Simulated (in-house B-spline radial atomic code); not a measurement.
# Md²²⁺: a scan of exact exchange under G0W0

How do the highest level of Md²²⁺ and its G0W0 correction move as exact exchange is mixed into PBE?

Program: an in-house B-spline radial atomic code, version 1. Level of theory: RPA, second order, AC-SOSEX and G0W0 (contour deformation) on a scalar-relativistic mean field, all electrons; no spin-orbit coupling, Breit or QED terms, no two-electron picture change. These are calculated values, not measurements, unless marked.

**1. What is computed**

```
element                  : mendelevium (Z = 101)
charge                   : +22
electrons                : 79
configuration            : [Xe] 4f14 5d10 6s1
next ion, run as well    : [Xe] 4f14 5d10
Hamiltonian              : scalar-relativistic (spin-free one-electron X2C), finite nucleus
shares of exact exchange : 0.00, 0.10, 0.20, 0.30, 0.40, 0.50, 0.60, 0.70, 0.80, 0.90, 1.00
```

The outer shells:

Md22+
```
[Xe] core
4f [↑↓][↑↓][↑↓][↑↓][↑↓][↑↓][↑↓]
5d [↑↓][↑↓][↑↓][↑↓][↑↓]
6s [↑ ]
```

**2. The run with 0 % exact exchange**

Input settings:

```ini
Z = 101
electrons = 79.0
configuration = [Xe] 4f14 5d10 6s1
hamiltonian = x2c
method = pbeh
lmax = 9
exact_exchange_fraction = 0.0
rms_radius = 5.892056891708521
spin_polarised = True
box_radius = 3.81
intervals = 62
```

The run is started by

```bash
$ python run_gw.py task.json out
```

task.json lists these runs, among others, and the program works through them in turn.

Main fields of the result record, rounded:

```text
{
  "status": "converged",
  "energies [hartree]": {
    "mean_field": -35500.82323,
    "exx_total": -35491.04167,
    "exchange": -551.5113204,
    "rpa": -7.6905487,
    "rpa_summed": -7.4659137,
    "direct_second_order": -8.4002854,
    "second_order_exchange": 2.093436,
    "sosex": 2.0149285
  },
  "rpa_by_multipole [hartree]": [-1.49096, -2.55244, -1.26574, -0.886501, -0.528422, -0.352687, -0.20533, -0.110416, -0.0480077, -0.0184276, -0.00562626, -0.00122101, -0.000132369],
  "polarisability [bohr^3: independent particles, RPA]": [0.67537, 0.424275],
  "gap [hartree]": 0.5716469,
  "levels [hartree]": [
    {"name": "6s up", "occ": 1, "e": -17.66757, "sx": -1.637143, "vxc": -1.408756, "sc": -0.1278752, "z": 0.985969, "qp": -18.02579, "tail": -0.001958081},
    {"name": "5d down", "occ": 1, "e": -22.88305, "sx": -3.080824, "vxc": -2.444118, "sc": -0.02022517, "z": 0.9841063, "qp": -23.54497, "tail": -0.00499572},
    {"name": "5d up", "occ": 1, "e": -22.90981, "sx": -3.110288, "vxc": -2.465795, "sc": -0.0189304, "z": 0.9798082, "qp": -23.5782, "tail": -0.004965627},
    {"name": "6s down", "occ": 0, "e": -17.59816, "sx": -0.728122, "vxc": -1.340206, "sc": -0.1607185, "z": 0.9738182, "qp": -17.14874, "tail": -0.001945415}
  ],
  "ion_energies [hartree]": {
    "mean_field": -35482.7493,
    "exx_total": -35473.15634,
    "exchange": -550.5907301,
    "rpa": -7.5597193,
    "rpa_summed": -7.3366256,
    "direct_second_order": -8.21728,
    "second_order_exchange": 2.0564477,
    "sosex": 1.9843514
  }
}
```

It took 20 s on 1 thread, shared host.

In the record, exx_total is the Hartree-Fock functional on the start's orbitals, rpa_summed the RPA energy up to lmax and rpa the same with the tail beyond it, gap the smallest same-spin excitation energy of the start. For a level, e is the start's value, sx and sc the exchange and correlation self-energies, vxc the start's own term, z the quasi-particle weight, and qp = e + sx − vxc + sc + tail. Deeper levels of weight under 0.85 meet poles of the self-energy and are not shown.

The 6s↑ level moves from -480.76 to -490.51 eV (weight 0.99).

The largest part of the RPA energy comes from multipole 1 (34 % of the sum).

**3. The run with 10 % exact exchange**

The settings differ from step 2 so:

```diff
@@ -6,3 +6,3 @@
 lmax = 9
-exact_exchange_fraction = 0.0
+exact_exchange_fraction = 0.1
 rms_radius = 5.892056891708521
```

Result record:

```text
{
  "status": "converged",
  "energies [hartree]": {
    "mean_field": -35500.37338,
    "exx_total": -35491.05537,
    "exchange": -551.5246114,
    "rpa": -7.6550069,
    "rpa_summed": -7.4306972,
    "direct_second_order": -8.3517201,
    "second_order_exchange": 2.0829789,
    "sosex": 2.0060381
  },
  "rpa_by_multipole [hartree]": [-1.48361, -2.5386, -1.25995, -0.882334, -0.526478, -0.351458, -0.204786, -0.110179, -0.0479234, -0.0183993, -0.00561884, -0.0012196, -0.000132277],
  "polarisability [bohr^3: independent particles, RPA]": [0.659415, 0.417661],
  "gap [hartree]": 0.6599452,
  "levels [hartree]": [
    {"name": "6s up", "occ": 1, "e": -17.69473, "sx": -1.63563, "vxc": -1.434727, "sc": -0.1263785, "z": 0.986707, "qp": -18.02396, "tail": -0.001953367},
    {"name": "5d down", "occ": 1, "e": -22.95481, "sx": -3.07979, "vxc": -2.514745, "sc": -0.02113307, "z": 0.9845538, "qp": -23.54597, "tail": -0.004988039},
    {"name": "5d up", "occ": 1, "e": -22.98216, "sx": -3.108902, "vxc": -2.536819, "sc": -0.02069819, "z": 0.9774913, "qp": -23.57988, "tail": -0.004943568},
    {"name": "6s down", "occ": 0, "e": -17.54153, "sx": -0.7251536, "vxc": -1.2801, "sc": -0.1572086, "z": 0.9782622, "qp": -17.14574, "tail": -0.001944291}
  ],
  "ion_energies [hartree]": {
    "mean_field": -35482.31448,
    "exx_total": -35473.17035,
    "exchange": -550.6055635,
    "rpa": -7.5260771,
    "rpa_summed": -7.3033008,
    "direct_second_order": -8.1723972,
    "second_order_exchange": 2.0471492,
    "sosex": 1.9762751
  }
}
```

It took 20 s on 1 thread, shared host.

G0W0 moves 6s↑ down by 8.96 eV, to -490.46 eV.

**4. The run with 20 % exact exchange**

The settings differ from step 3 so:

```diff
@@ -6,3 +6,3 @@
 lmax = 9
-exact_exchange_fraction = 0.1
+exact_exchange_fraction = 0.2
 rms_radius = 5.892056891708521
```

Result record:

```text
{
  "status": "converged",
  "energies [hartree]": {
    "mean_field": -35499.92499,
    "exx_total": -35491.06758,
    "exchange": -551.537863,
    "rpa": -7.6201097,
    "rpa_summed": -7.3961242,
    "direct_second_order": -8.3043042,
    "second_order_exchange": 2.0728401,
    "sosex": 1.99738
  },
  "rpa_by_multipole [hartree]": [-1.47635, -2.52504, -1.25426, -0.878307, -0.524559, -0.350245, -0.204246, -0.109942, -0.0478395, -0.0183711, -0.00561145, -0.00121819, -0.000132186],
  "polarisability [bohr^3: independent particles, RPA]": [0.644249, 0.411288],
  "gap [hartree]": 0.7480565,
  "levels [hartree]": [
    {"name": "6s up", "occ": 1, "e": -17.72183, "sx": -1.634109, "vxc": -1.460629, "sc": -0.1249511, "z": 0.9873375, "qp": -18.02221, "tail": -0.001948413},
    {"name": "5d down", "occ": 1, "e": -23.02661, "sx": -3.078759, "vxc": -2.585405, "sc": -0.02199043, "z": 0.9849802, "qp": -23.54694, "tail": -0.004979957},
    {"name": "5d up", "occ": 1, "e": -23.05452, "sx": -3.107523, "vxc": -2.607854, "sc": -0.02313279, "z": 0.9698686, "qp": -23.58222, "tail": -0.004894522},
    {"name": "6s down", "occ": 0, "e": -17.48493, "sx": -0.7221722, "vxc": -1.220073, "sc": -0.1541889, "z": 0.9810795, "qp": -17.14316, "tail": -0.001939774}
  ],
  "ion_energies [hartree]": {
    "mean_field": -35481.88116,
    "exx_total": -35473.18282,
    "exchange": -550.62035,
    "rpa": -7.4929512,
    "rpa_summed": -7.270491,
    "direct_second_order": -8.1284153,
    "second_order_exchange": 2.0380273,
    "sosex": 1.9683323
  }
}
```

Run time: 20 s. Hardware: 1 thread, shared host.

The 6s↑ level moves from -482.24 to -490.41 eV (weight 0.99).

**5. The run with 30 % exact exchange**

The settings differ from step 4 so:

```diff
@@ -6,3 +6,3 @@
 lmax = 9
-exact_exchange_fraction = 0.2
+exact_exchange_fraction = 0.3
 rms_radius = 5.892056891708521
```

Result record:

```text
{
  "status": "converged",
  "energies [hartree]": {
    "mean_field": -35499.47806,
    "exx_total": -35491.0783,
    "exchange": -551.5510754,
    "rpa": -7.585811,
    "rpa_summed": -7.3621483,
    "direct_second_order": -8.2579531,
    "second_order_exchange": 2.0629755,
    "sosex": 1.9889184
  },
  "rpa_by_multipole [hartree]": [-1.46918, -2.51175, -1.24865, -0.874393, -0.522662, -0.349049, -0.203711, -0.109708, -0.047756, -0.0183431, -0.00560409, -0.00121679, -0.000132094],
  "polarisability [bohr^3: independent particles, RPA]": [0.629813, 0.40514],
  "gap [hartree]": 0.835982,
  "levels [hartree]": [
    {"name": "6s up", "occ": 1, "e": -17.74887, "sx": -1.63258, "vxc": -1.486463, "sc": -0.1235853, "z": 0.9878871, "qp": -18.02052, "tail": -0.001943352},
    {"name": "5d down", "occ": 1, "e": -23.09845, "sx": -3.077733, "vxc": -2.656098, "sc": -0.02280318, "z": 0.9853869, "qp": -23.54786, "tail": -0.004971815},
    {"name": "5d up", "occ": 1, "e": -23.12691, "sx": -3.10615, "vxc": -2.678901, "sc": -0.02857749, "z": 0.9240791, "qp": -23.58739, "tail": -0.004653603},
    {"name": "6s down", "occ": 0, "e": -17.42835, "sx": -0.719178, "vxc": -1.16013, "sc": -0.1514924, "z": 0.9830267, "qp": -17.14083, "tail": -0.001934195}
  ],
  "ion_energies [hartree]": {
    "mean_field": -35481.44935,
    "exx_total": -35473.19375,
    "exchange": -550.6350901,
    "rpa": -7.4603242,
    "rpa_summed": -7.238179,
    "direct_second_order": -8.0852954,
    "second_order_exchange": 2.0290748,
    "sosex": 1.9605181
  }
}
```

Wall time 21 s (1 thread, shared host).

Highest level 6s↑: -482.97 eV in the start, -490.36 eV after G0W0, weight 0.99.

**6. The run with 40 % exact exchange**

The settings differ from step 5 so:

```diff
@@ -6,3 +6,3 @@
 lmax = 9
-exact_exchange_fraction = 0.3
+exact_exchange_fraction = 0.4
 rms_radius = 5.892056891708521
```

Result record:

```text
{
  "status": "converged",
  "energies [hartree]": {
    "mean_field": -35499.0326,
    "exx_total": -35491.08754,
    "exchange": -551.5642488,
    "rpa": -7.5520769,
    "rpa_summed": -7.3287358,
    "direct_second_order": -8.2126006,
    "second_order_exchange": 2.0533549,
    "sosex": 1.980633
  },
  "rpa_by_multipole [hartree]": [-1.46208, -2.49871, -1.24312, -0.870575, -0.520788, -0.347869, -0.203181, -0.109475, -0.047673, -0.0183152, -0.00559675, -0.00121539, -0.000132003],
  "polarisability [bohr^3: independent particles, RPA]": [0.616056, 0.399205],
  "gap [hartree]": 0.9237226,
  "levels [hartree]": [
    {"name": "6s up", "occ": 1, "e": -17.77585, "sx": -1.631043, "vxc": -1.512227, "sc": -0.1222732, "z": 0.9883741, "qp": -18.01888, "tail": -0.001938206},
    {"name": "5d down", "occ": 1, "e": -23.17033, "sx": -3.07671, "vxc": -2.726823, "sc": -0.02357407, "z": 0.9857754, "qp": -23.54876, "tail": -0.004963617},
    {"name": "6s down", "occ": 0, "e": -17.37181, "sx": -0.7161712, "vxc": -1.100273, "sc": -0.1490241, "z": 0.9844641, "qp": -17.13866, "tail": -0.001926535}
  ],
  "ion_energies [hartree]": {
    "mean_field": -35481.01904,
    "exx_total": -35473.20316,
    "exchange": -550.6497839,
    "rpa": -7.4281798,
    "rpa_summed": -7.2063483,
    "direct_second_order": -8.0430012,
    "second_order_exchange": 2.0202845,
    "sosex": 1.9528277
  }
}
```

It took 22 s on 1 thread, shared host.

The 6s↑ level moves from -483.71 to -490.32 eV (weight 0.99).

**7. The run with 50 % exact exchange**

The settings differ from step 6 so:

```diff
@@ -6,3 +6,3 @@
 lmax = 9
-exact_exchange_fraction = 0.4
+exact_exchange_fraction = 0.5
 rms_radius = 5.892056891708521
```

Result record:

```text
{
  "status": "converged",
  "energies [hartree]": {
    "mean_field": -35498.5886,
    "exx_total": -35491.0953,
    "exchange": -551.5773837,
    "rpa": -7.5188784,
    "rpa_summed": -7.2958577,
    "direct_second_order": -8.1681901,
    "second_order_exchange": 2.0439558,
    "sosex": 1.9725104
  },
  "rpa_by_multipole [hartree]": [-1.45507, -2.48593, -1.23767, -0.866839, -0.518936, -0.346703, -0.202655, -0.109243, -0.0475904, -0.0182874, -0.00558944, -0.00121399, -0.000131912],
  "polarisability [bohr^3: independent particles, RPA]": [0.602928, 0.39347],
  "gap [hartree]": 1.011279,
  "levels [hartree]": [
    {"name": "6s up", "occ": 1, "e": -17.80277, "sx": -1.629499, "vxc": -1.537923, "sc": -0.1210105, "z": 0.9888113, "qp": -18.01729, "tail": -0.001933083},
    {"name": "5d down", "occ": 1, "e": -23.24225, "sx": -3.075691, "vxc": -2.797579, "sc": -0.02430804, "z": 0.9861467, "qp": -23.54963, "tail": -0.004955648},
    {"name": "5d up", "occ": 1, "e": -23.27173, "sx": -3.103422, "vxc": -2.82103, "sc": -0.01695882, "z": 0.9552895, "qp": -23.57587, "tail": -0.00479082},
    {"name": "6s down", "occ": 0, "e": -17.31529, "sx": -0.7131518, "vxc": -1.040508, "sc": -0.1467293, "z": 0.9855801, "qp": -17.13658, "tail": -0.001918513}
  ],
  "ion_energies [hartree]": {
    "mean_field": -35480.59022,
    "exx_total": -35473.21106,
    "exchange": -550.6644319,
    "rpa": -7.3965025,
    "rpa_summed": -7.1749835,
    "direct_second_order": -8.0014989,
    "second_order_exchange": 2.01165,
    "sosex": 1.9452568
  }
}
```

Run time: 23 s. Hardware: 1 thread, shared host.

The 6s↑ level moves from -484.44 to -490.28 eV (weight 0.99).

(Part 1 of 2 ends here.)
